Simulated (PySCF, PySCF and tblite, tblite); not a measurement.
# C6H5FN2OSi: telling isomers apart by computed NMR, part 2 of 4

PySCF and tblite. Atoms count from 0. Earlier steps stand in the parts before.

### 6 Shieldings, isomer B, conformer 1: PBE0/6-31G*

The job: settings as JSON, then the geometry in Å.

```
{"job": {"xc": "PBE0", "basis": "6-31G*", "kind": "nmr", "pop": false}, "charge": 0, "multiplicity": 1}
N      1.514978     3.047772     0.254044
C      0.830587     2.135821     0.131339
C     -0.013378     1.016552    -0.019592
C     -1.370359     1.199534    -0.294273
C     -2.168750     0.096530    -0.436289
F     -3.468265     0.215699    -0.698119
N     -1.705420    -1.181045    -0.323103
O     -2.459880    -2.166631    -0.458314
C     -0.380298    -1.331452    -0.055217
C      0.496257    -0.286837     0.103295
Si     2.339434    -0.585925     0.476982
H     -1.802495     2.182820    -0.396535
H     -0.067507    -2.361298     0.023953
H      2.628072     0.049822     1.759585
H      3.102904     0.012296    -0.614725
H      2.516524    -2.034712     0.535560
```

Standard output:

```text
coarse grid: 15536 points
cycle   1  E = -804.7418861766  dE =  2.311e+00  |g| = 1.066e+00  |ddm| = 4.681e+00
cycle   2  E = -803.4216895598  dE =  1.320e+00  |g| = 2.671e+00  |ddm| = 3.653e+00
cycle   3  E = -804.9328058728  dE = -1.511e+00  |g| = 4.123e-01  |ddm| = 3.077e+00
cycle   4  E = -804.9625848423  dE = -2.978e-02  |g| = 2.495e-01  |ddm| = 7.296e-01
cycle   5  E = -804.9781941035  dE = -1.561e-02  |g| = 4.549e-02  |ddm| = 2.908e-01
cycle   6  E = -804.9786314584  dE = -4.374e-04  |g| = 1.632e-02  |ddm| = 6.333e-02
cycle   7  E = -804.9786979314  dE = -6.647e-05  |g| = 5.243e-03  |ddm| = 2.122e-02
cycle   8  E = -804.9787035696  dE = -5.638e-06  |g| = 2.228e-03  |ddm| = 7.137e-03
final grid: 150832 points
cycle   9  E = -804.8917984570  dE = -8.292e-06  |g| = 1.276e-02  |ddm| = 3.148e-02
cycle  10  E = -804.8916195991  dE =  1.789e-04  |g| = 3.084e-02  |ddm| = 4.071e-02
cycle  11  E = -804.8918331931  dE = -2.136e-04  |g| = 3.254e-03  |ddm| = 3.160e-02
cycle  12  E = -804.8918355482  dE = -2.355e-06  |g| = 5.995e-04  |ddm| = 3.585e-03
cycle  13  E = -804.8918356186  dE = -7.043e-08  |g| = 2.022e-04  |ddm| = 7.143e-04
cycle  14  E = -804.8918356279  dE = -9.313e-09  |g| = 8.203e-05  |ddm| = 2.594e-04
cycle  15  E = -804.8918356293  dE = -1.346e-09  |g| = 2.735e-05  |ddm| = 9.100e-05
cycle  16  E = -804.8918356294  dE = -1.246e-10  |g| = 1.404e-05  |ddm| = 3.564e-05
converged SCF energy = -804.8918356294

GIAO shielding tensors (ppm)
atom      isotropic    diamagn.    paramagn.     s11        s22        s33       span
  0 N      -19.692     344.876    -364.567   -155.429   -130.051    226.404    381.833
  1 C       88.687     259.307    -170.620    -16.923     -5.932    288.916    305.838
  2 C       91.785     257.616    -165.831      9.523     89.649    176.184    166.661
  3 C       83.424     259.663    -176.238      5.994     72.823    171.456    165.462
  4 C       38.422     248.295    -209.873    -12.915     27.407    100.774    113.690
  5 F      296.692     464.436    -167.745    222.647    293.044    374.384    151.737
  6 N      -23.118     319.505    -342.623   -123.312    -93.576    147.533    270.845
  7 O     -108.344     396.685    -505.029   -498.556    -91.514    265.036    763.591
  8 C       55.863     256.154    -200.291    -13.220     52.759    128.050    141.270
  9 C       70.946     257.023    -186.077    -14.928     34.253    193.514    208.441
 10 Si     451.755     884.817    -433.063    419.103    457.697    478.464     59.361
 11 H       25.258      27.571      -2.313     21.717     24.623     29.433      7.716
 12 H       24.217      30.469      -6.252     19.850     24.229     28.572      8.722
 13 H       27.460      30.195      -2.735     23.948     26.426     32.004      8.056
 14 H       27.459      30.193      -2.733     23.947     26.427     32.004      8.056
 15 H       27.864      29.965      -2.101     23.865     27.053     32.674      8.809
```

It took 43 s on 1 thread of Intel Xeon at 2.70GHz, shared host.

In short: HOMO -6.89 eV, LUMO -2.32 eV; dipole 1.19 D.

### 7 Boltzmann average, isomer B: properties at PBE0/6-31G*

The job: settings as JSON, then the geometry in Å.

```
{"job": {"study": "conf", "smiles": "N#Cc1cc(F)[n+]([O-])cc1[SiH3]", "search": {"seed": 3752, "n_embed": 45, "ff_keep": 10, "window": 2.5, "nmax": 5, "temps": [250, 298.15, 350], "t_ref": 298.15, "order": 0.0005}, "level": {"nmr": {"xc": "PBE0", "basis": "6-31G*"}}, "kind": "conf"}, "charge": 0, "multiplicity": 1}
N      1.514978     3.047772     0.254044
C      0.830587     2.135821     0.131339
C     -0.013378     1.016552    -0.019592
C     -1.370359     1.199534    -0.294273
C     -2.168750     0.096530    -0.436289
F     -3.468265     0.215699    -0.698119
N     -1.705420    -1.181045    -0.323103
O     -2.459880    -2.166631    -0.458314
C     -0.380298    -1.331452    -0.055217
C      0.496257    -0.286837     0.103295
Si     2.339434    -0.585925     0.476982
H     -1.802495     2.182820    -0.396535
H     -0.067507    -2.361298     0.023953
H      2.628072     0.049822     1.759585
H      3.102904     0.012296    -0.614725
H      2.516524    -2.034712     0.535560
```

Standard output:

```text
conformer  sym    E(xTB)   E(DFT)   G(298.15 K)  weight  dipole/D
    1     Cs      0.000    0.000    0.000   1.0000    1.193

mean shielding (ppm) by class
class atoms           250 K   298.15 K      350 K
  0 N  0            -19.692    -19.692    -19.692
  1 C  1             88.687     88.687     88.687
  2 C  2             91.785     91.785     91.785
  3 C  3             83.424     83.424     83.424
  4 C  4             38.422     38.422     38.422
  5 F  5            296.692    296.692    296.692
  6 N  6            -23.118    -23.118    -23.118
  7 O  7           -108.344   -108.344   -108.344
  8 C  8             55.863     55.863     55.863
  9 C  9             70.946     70.946     70.946
 10 Si 10           451.755    451.755    451.755
 11 H  11            25.258     25.258     25.258
 12 H  12            24.217     24.217     24.217
 13 H  13,14,15      27.594     27.594     27.594
```

The search (ETKDG, MMFF94s, GFN2-xTB) embedded 45 structures, kept 1 distinct ones after the force field and 1 after xTB; 1 was carried on (window 2.5 kcal/mol at the search's own energies). Energies: PBE0/6-31G* with D3(BJ).

The conformers at 298 K:

| no. | group | mirror pair | ΔE xTB | ΔE DFT | ΔG | weight (%) | μ (D) | A, B, C (GHz) |
| --- | --- | --- | --- | --- | --- | --- | --- | --- |
| 1 | Cs | no | 0.00 | 0.00 | 0.00 | 100.0 | 1.19 | 1.61, 0.71, 0.49 |

Energies in kcal/mol. ΔG holds xTB vibrations and rotation, symmetry numbers and mirror pairs.

Shifts against references run at the same level ($^{15}$N NH3 261.4, $^{17}$O H2O 326.0, $^{13}$C TMS 196.4, $^{1}$H TMS 32.41, $^{29}$Si TMS 415.5, $^{19}$F CFCl3 192.5 ppm of shielding), by class of atoms, at 298 K:

| atoms | environment | average |
| --- | --- | --- |
| C4 | aromatic carbon bearing fluorine | 158.0 |
| C8 | aromatic CH next to a ring nitrogen | 140.5 |
| C9 | substituted aromatic carbon | 125.4 |
| C3 | aromatic CH | 113.0 |
| C1 | nitrile carbon | 107.7 |
| C2 | substituted aromatic carbon | 104.6 |
| H12 | hydrogen on an aromatic CH next to a ring nitrogen | 8.20 |
| H11 | hydrogen on an aromatic CH | 7.15 |
| H13, H14, H15 | hydrogen on a silicon bonded to C | 4.82 |
| N6 | cationic ring nitrogen | 284.5 |
| N0 | nitrile nitrogen | 281.1 |
| F5 | aryl fluorine | -104.2 |
| O7 | oxygen bonded to N | 434.3 |
| Si10 | silicon bonded to C, 3 H | -36.3 |

Effective distances for nuclear Overhauser effects, ⟨r⁻⁶⟩^(−1/6) over all pairs of two classes (Å): H12···H13 3.11.

### 8 GFN2-xTB relaxation, isomer C, conformer 1

The job: settings as JSON, then the geometry in Å.

```
{"job": {"xc": "GFN2-xTB", "basis": "xTB", "kind": "relax"}, "charge": 0, "multiplicity": 1}
N     -3.318600    -2.428400     0.383600
C     -2.566100    -1.555400     0.265300
C     -1.519400    -0.586300     0.143500
C     -0.177000    -0.961300     0.066200
C      0.835000    -0.007800    -0.050300
Si     2.634400    -0.487500    -0.149900
C      0.452400     1.336700    -0.125100
F      1.377000     2.305200    -0.243600
C     -0.880200     1.698600    -0.054600
N     -1.891000     0.756000     0.079300
O     -3.097700     1.141400     0.128800
H      0.066700    -2.034200     0.130800
H      2.731400    -1.964300    -0.045000
H      3.381500     0.114900     0.986700
H      3.210200    -0.038000    -1.440000
H     -1.246400     2.719400    -0.087200
```

Standard output:

```text
step      E/eV     max force
  0    -861.59905    1.716
  1    -861.64248    4.243
  2    -861.70973    1.079
  3    -861.73680    0.578
  4    -861.74642    0.236
  5    -861.75495    0.379
  6    -861.75724    0.149
  7    -861.75933    0.131
  8    -861.76076    0.151
  9    -861.76139    0.079
 10    -861.76168    0.055
 11    -861.76195    0.087
 12    -861.76221    0.091
 13    -861.76237    0.044
 14    -861.76245    0.030
 15    -861.76245    0.030
 16    -861.76250    0.023
 17    -861.76259    0.147
 18    -861.76271    0.051
 19    -861.76276    0.037
 20    -861.76286    0.016
 21    -861.76303    0.037
 22    -861.76314    0.045
 23    -861.76325    0.042
 24    -861.76335    0.034
 25    -861.76347    0.037
 26    -861.76358    0.038
 27    -861.76368    0.030
 28    -861.76377    0.023
 29    -861.76385    0.019
 30    -861.76390    0.020
 31    -861.76393    0.016
 32    -861.76395    0.016
 33    -861.76398    0.019
 34    -861.76402    0.020
 35    -861.76406    0.018
 36    -861.76408    0.010
 37    -861.76408    0.006
 38    -861.76409    0.005
 39    -861.76409    0.004
```

The energy fell by 0.165 eV, and the atoms moved 0.05 Å (root mean square).

### 9 Shieldings, isomer C, conformer 1: PBE0/6-31G*

The job: settings as JSON, then the geometry in Å.

```
{"job": {"xc": "PBE0", "basis": "6-31G*", "kind": "nmr", "pop": false}, "charge": 0, "multiplicity": 1}
N     -3.337900    -2.349670     0.375488
C     -2.542607    -1.532497     0.269519
C     -1.515517    -0.569602     0.138151
C     -0.185508    -0.962238     0.074651
C      0.843676    -0.043689    -0.054264
Si     2.683835    -0.488261    -0.149115
C      0.427785     1.283974    -0.112616
F      1.352635     2.248449    -0.236926
C     -0.890529     1.666423    -0.049464
N     -1.879757     0.749940     0.076577
O     -3.073691     1.100813     0.133747
H      0.034028    -2.017570     0.128570
H      2.748504    -1.945396    -0.055228
H      3.345813     0.166070     0.977085
H      3.182802     0.003211    -1.431387
H     -1.201168     2.698987    -0.096198
```

Standard output:

```text
coarse grid: 15536 points
cycle   1  E = -804.7522608689  dE =  2.297e+00  |g| = 1.057e+00  |ddm| = 4.751e+00
cycle   2  E = -803.5350095290  dE =  1.217e+00  |g| = 2.592e+00  |ddm| = 3.650e+00
cycle   3  E = -804.9459620885  dE = -1.411e+00  |g| = 3.814e-01  |ddm| = 3.016e+00
cycle   4  E = -804.9714965433  dE = -2.553e-02  |g| = 2.168e-01  |ddm| = 6.221e-01
cycle   5  E = -804.9818887031  dE = -1.039e-02  |g| = 7.663e-02  |ddm| = 2.744e-01
cycle   6  E = -804.9831595112  dE = -1.271e-03  |g| = 2.508e-02  |ddm| = 8.816e-02
cycle   7  E = -804.9832819413  dE = -1.224e-04  |g| = 8.837e-03  |ddm| = 2.656e-02
cycle   8  E = -804.9833010060  dE = -1.906e-05  |g| = 2.456e-03  |ddm| = 9.533e-03
cycle   9  E = -804.9833022906  dE = -1.285e-06  |g| = 6.265e-04  |ddm| = 2.896e-03
final grid: 150832 points
cycle  10  E = -804.8948099332  dE = -1.443e-05  |g| = 1.219e-02  |ddm| = 3.551e-02
cycle  11  E = -804.8946846590  dE =  1.253e-04  |g| = 2.722e-02  |ddm| = 3.649e-02
cycle  12  E = -804.8948398033  dE = -1.551e-04  |g| = 3.043e-03  |ddm| = 2.796e-02
cycle  13  E = -804.8948419147  dE = -2.111e-06  |g| = 5.950e-04  |ddm| = 3.734e-03
cycle  14  E = -804.8948419902  dE = -7.548e-08  |g| = 1.619e-04  |ddm| = 7.040e-04
cycle  15  E = -804.8948419957  dE = -5.455e-09  |g| = 7.930e-05  |ddm| = 2.180e-04
cycle  16  E = -804.8948419971  dE = -1.431e-09  |g| = 1.312e-05  |ddm| = 8.536e-05
cycle  17  E = -804.8948419971  dE = -3.820e-11  |g| = 3.532e-06  |ddm| = 1.801e-05
converged SCF energy = -804.8948419971

GIAO shielding tensors (ppm)
atom      isotropic    diamagn.    paramagn.     s11        s22        s33       span
  0 N      -25.536     342.752    -368.288   -176.749   -131.767    231.908    408.658
  1 C       93.092     257.727    -164.635     -7.555     -2.596    289.426    296.981
  2 C       78.601     253.211    -174.610      9.379     87.908    138.516    129.137
  3 C       60.785     261.053    -200.268    -39.679     53.006    169.028    208.708
  4 C       88.147     257.968    -169.821     29.031     42.668    192.741    163.710
  5 Si     458.150     884.033    -425.884    427.776    465.159    481.515     53.739
  6 C       33.935     252.126    -218.191    -51.580     52.728    100.657    152.237
  7 F      295.282     473.056    -177.774    219.829    297.478    368.537    148.708
  8 C       72.263     256.474    -184.210     16.381     64.703    135.706    119.326
  9 N      -43.551     314.820    -358.371   -149.071   -131.303    149.719    298.790
 10 O     -151.932     396.905    -548.836   -520.831   -146.068    211.104    731.936
 11 H       24.851      31.567      -6.716     21.331     23.390     29.831      8.499
 12 H       27.924      29.827      -1.903     24.240     27.177     32.355      8.114
 13 H       27.593      29.391      -1.799     24.108     26.157     32.512      8.404
 14 H       27.594      29.390      -1.795     24.117     26.146     32.519      8.402
 15 H       24.615      28.229      -3.614     21.286     24.870     27.690      6.405
```

Wall time 46 s (1 thread of Intel Xeon at 2.70GHz, shared host).

In short: HOMO -7.07 eV, LUMO -2.11 eV; dipole 5.61 D.

### 10 Boltzmann average, isomer C: properties at PBE0/6-31G*

The job: settings as JSON, then the geometry in Å.

```
{"job": {"study": "conf", "smiles": "N#Cc1cc([SiH3])c(F)c[n+]1[O-]", "search": {"seed": 3752, "n_embed": 45, "ff_keep": 10, "window": 2.5, "nmax": 5, "temps": [250, 298.15, 350], "t_ref": 298.15, "order": 0.0005}, "level": {"nmr": {"xc": "PBE0", "basis": "6-31G*"}}, "kind": "conf"}, "charge": 0, "multiplicity": 1}
N     -3.337900    -2.349670     0.375488
C     -2.542607    -1.532497     0.269519
C     -1.515517    -0.569602     0.138151
C     -0.185508    -0.962238     0.074651
C      0.843676    -0.043689    -0.054264
Si     2.683835    -0.488261    -0.149115
C      0.427785     1.283974    -0.112616
F      1.352635     2.248449    -0.236926
C     -0.890529     1.666423    -0.049464
N     -1.879757     0.749940     0.076577
O     -3.073691     1.100813     0.133747
H      0.034028    -2.017570     0.128570
H      2.748504    -1.945396    -0.055228
H      3.345813     0.166070     0.977085
H      3.182802     0.003211    -1.431387
H     -1.201168     2.698987    -0.096198
```

Standard output:

```text
conformer  sym    E(xTB)   E(DFT)   G(298.15 K)  weight  dipole/D
    1     Cs      0.000    0.000    0.000   1.0000    5.612

mean shielding (ppm) by class
class atoms           250 K   298.15 K      350 K
  0 N  0            -25.536    -25.536    -25.536
  1 C  1             93.092     93.092     93.092
  2 C  2             78.601     78.601     78.601
  3 C  3             60.785     60.785     60.785
  4 C  4             88.147     88.147     88.147
  5 Si 5             458.15     458.15     458.15
  6 C  6             33.935     33.935     33.935
  7 F  7            295.282    295.282    295.282
  8 C  8             72.263     72.263     72.263
  9 N  9            -43.551    -43.551    -43.551
 10 O  10          -151.931   -151.931   -151.931
 11 H  11            24.851     24.851     24.851
 12 H  12,13,14      27.704     27.704     27.704
 13 H  15            24.615     24.615     24.615
```

The search (ETKDG, MMFF94s, GFN2-xTB) embedded 45 structures, kept 1 distinct ones after the force field and 1 after xTB; 1 was carried on (window 2.5 kcal/mol at the search's own energies). Energies: PBE0/6-31G* with D3(BJ).

Conformer by conformer (298 K):

| no. | group | mirror pair | ΔE xTB | ΔE DFT | ΔG | weight (%) | μ (D) | A, B, C (GHz) |
| --- | --- | --- | --- | --- | --- | --- | --- | --- |
| 1 | Cs | no | 0.00 | 0.00 | 0.00 | 100.0 | 5.61 | 1.71, 0.66, 0.48 |

Energies in kcal/mol. ΔG holds xTB vibrations and rotation, symmetry numbers and mirror pairs.

Shifts against references run at the same level ($^{15}$N NH3 261.4, $^{17}$O H2O 326.0, $^{13}$C TMS 196.4, $^{1}$H TMS 32.41, $^{29}$Si TMS 415.5, $^{19}$F CFCl3 192.5 ppm of shielding), by class of atoms, at 298 K:

| atoms | environment | average |
| --- | --- | --- |
| C6 | aromatic carbon bearing fluorine | 162.5 |
| C3 | aromatic CH | 135.6 |
| C8 | aromatic CH next to a ring nitrogen | 124.1 |
| C2 | substituted aromatic carbon next to a ring nitrogen | 117.8 |
| C4 | substituted aromatic carbon | 108.2 |
| C1 | nitrile carbon | 103.3 |
| H15 | hydrogen on an aromatic CH next to a ring nitrogen | 7.80 |
| H11 | hydrogen on an aromatic CH | 7.56 |
| H12, H13, H14 | hydrogen on a silicon bonded to C | 4.71 |
| N9 | cationic ring nitrogen | 305.0 |
| N0 | nitrile nitrogen | 287.0 |
| Si5 | silicon bonded to C, 3 H | -42.7 |
| F7 | aryl fluorine | -102.7 |
| O10 | oxygen bonded to N | 477.9 |

Effective distances for nuclear Overhauser effects, ⟨r⁻⁶⟩^(−1/6) over all pairs of two classes (Å): H11···H12 3.18.

(Continued in part 3 of 4.)
